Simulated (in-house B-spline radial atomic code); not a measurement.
# Po⁵⁰⁺: excited configurations in jj coupling

Aim: the energies of several excited configurations of Po⁵⁰⁺ above a reference configuration, each from its own self-consistent run.

Method: Dirac-Hartree-Fock, average of configuration, Fermi nucleus, basis-set limit. Code: in-house B-spline radial atomic code version 1.

## (1) Starting point

| Property | Result |
| --- | --- |
| element | polonium (Z = 84) |
| charge | +50 |
| electrons | 34 |
| configuration | 1s2 2s2 2p6 3s2 3p6 3d10 4s2 4p-2 4p+2 |
| Hamiltonian | Dirac-Coulomb |
| nucleus | Fermi, rms radius 5.563 fm |

In configurations, a minus sign after the shell means j = l − 1/2 and a plus sign j = l + 1/2; the count of electrons follows.

Input settings:

```ini
Z = 84
electrons = 34.0
configuration = 1s2 2s2 2p6 3s2 3p6 3d10 4s2 4p-2 4p+2
hamiltonian = dirac
method = hf
spin_polarised = False
nucleus = fermi
rms_radius = 5.5628
mass_number = 209
atomic_mass = 208.982430361
speed_of_light = 137.035999084
```

The reference is known from an earlier run: -20401.536489 hartree in all. Up to eight levels, counted from the top:

| orbital | occupation | energy (eV) | <r> (bohr) |
| --- | --- | --- | --- |
| 3s1/2 | 2 | -6746.35 | 0.1652 |
| 3p1/2 | 2 | -6446.14 | 0.1559 |
| 3p3/2 | 4 | -5861.22 | 0.1714 |
| 3d3/2 | 4 | -5386.87 | 0.1485 |
| 3d5/2 | 6 | -5263.23 | 0.1532 |
| 4s1/2 | 2 | -3198.49 | 0.3319 |
| 4p1/2 | 2 | -3063.82 | 0.3276 |
| 4p3/2 | 2 | -2874.79 | 0.3495 |

## (2) 1s2 2s2 2p6 3s2 3p6 3d10 4s1 4p+4 7s1

Input settings:

```ini
Z = 84
electrons = 34.0
configuration = 1s2 2s2 2p6 3s2 3p6 3d10 4s1 4p+4 7s1
hamiltonian = dirac
method = hf
spin_polarised = False
nucleus = fermi
rms_radius = 5.5628
mass_number = 209
atomic_mass = 208.982430361
speed_of_light = 137.035999084
```

## (3) Configuration 1s2 2s2 2p6 3s2 3p6 3d10 4s2 4p-2 4p+1 8p+1

The settings differ from step 2 so:

```diff
@@ -2,3 +2,3 @@
 electrons = 34.0
-configuration = 1s2 2s2 2p6 3s2 3p6 3d10 4s1 4p+4 7s1
+configuration = 1s2 2s2 2p6 3s2 3p6 3d10 4s2 4p-2 4p+1 8p+1
 hamiltonian = dirac
```

## (4) Run with 1s2 2s2 2p6 3s2 3p6 3d-3 3d+6 4s2 4p-1 4p+3 8p+1

The settings differ from step 3 so:

```diff
@@ -2,3 +2,3 @@
 electrons = 34.0
-configuration = 1s2 2s2 2p6 3s2 3p6 3d10 4s2 4p-2 4p+1 8p+1
+configuration = 1s2 2s2 2p6 3s2 3p6 3d-3 3d+6 4s2 4p-1 4p+3 8p+1
 hamiltonian = dirac
```

## (5) Run with 1s2 2s2 2p6 3s2 3p6 3d-3 3d+6 4s2 4p+4 7s1

The settings differ from step 4 so:

```diff
@@ -2,3 +2,3 @@
 electrons = 34.0
-configuration = 1s2 2s2 2p6 3s2 3p6 3d-3 3d+6 4s2 4p-1 4p+3 8p+1
+configuration = 1s2 2s2 2p6 3s2 3p6 3d-3 3d+6 4s2 4p+4 7s1
 hamiltonian = dirac
```

## (6) Run with 1s2 2s2 2p6 3s2 3p6 3d-4 3d+5 4s2 4p+4 4f-1

The settings differ from step 5 so:

```diff
@@ -2,3 +2,3 @@
 electrons = 34.0
-configuration = 1s2 2s2 2p6 3s2 3p6 3d-3 3d+6 4s2 4p+4 7s1
+configuration = 1s2 2s2 2p6 3s2 3p6 3d-4 3d+5 4s2 4p+4 4f-1
 hamiltonian = dirac
```

## (7) 1s2 2s2 2p6 3s2 3p6 3d10 4s2 4p+4

The settings differ from step 6 so:

```diff
@@ -2,3 +2,3 @@
 electrons = 34.0
-configuration = 1s2 2s2 2p6 3s2 3p6 3d-4 3d+5 4s2 4p+4 4f-1
+configuration = 1s2 2s2 2p6 3s2 3p6 3d10 4s2 4p+4
 hamiltonian = dirac
```

Q: How far above the reference does each configuration lie (order and size, in eV)?

**Answer**, as computed:

| net move | configuration | energy above the reference (eV) | with Breit, QED, recoil (eV) | largest <r> (bohr) |
| --- | --- | --- | --- | --- |
| 2×4p1/2 → 2×4p3/2 | 1s2 2s2 2p6 3s2 3p6 3d10 4s2 4p+4 | 381.14 | 377.32 | 0.349 |
| 4p3/2 → 8p3/2 | 1s2 2s2 2p6 3s2 3p6 3d10 4s2 4p-2 4p+1 8p+1 | 2252.65 | 2250.04 | 1.66 |
| 2×4p1/2, 4s → 2×4p3/2, 7s | 1s2 2s2 2p6 3s2 3p6 3d10 4s1 4p+4 7s1 | 2707.51 | 2699.07 | 1.19 |
| 3d5/2, 2×4p1/2 → 4f5/2, 2×4p3/2 | 1s2 2s2 2p6 3s2 3p6 3d-4 3d+5 4s2 4p+4 4f-1 | 3208.82 | 3200.97 | 0.348 |
| 3d3/2, 2×4p1/2 → 2×4p3/2, 7s | 1s2 2s2 2p6 3s2 3p6 3d-3 3d+6 4s2 4p+4 7s1 | 4891.23 | 4881.73 | 1.19 |
| 3d3/2, 4p1/2 → 4p3/2, 8p3/2 | 1s2 2s2 2p6 3s2 3p6 3d-3 3d+6 4s2 4p-1 4p+3 8p+1 | 4949.00 | 4940.91 | 1.65 |

The energies run from 381.14 eV (2×4p1/2 → 2×4p3/2) to 4949.00 eV (3d3/2, 4p1/2 → 4p3/2, 8p3/2). 3 of them lie more than 2 % above the ionisation threshold that Koopmans' theorem gives (2874.79 eV), where such states can decay by emitting an electron. Two partly filled shells share a symmetry and can mix in the average, which may lower the energy, for: 4p3/2 → 8p3/2; 2×4p1/2, 4s → 2×4p3/2, 7s; 3d3/2, 4p1/2 → 4p3/2, 8p3/2. These are averages over configurations, without correlation, not spectroscopic levels.

Cost: 7 timed runs behind this took 0.33 to 1.1 s of wall time each (median 0.54 s), on one thread (processor not recorded).
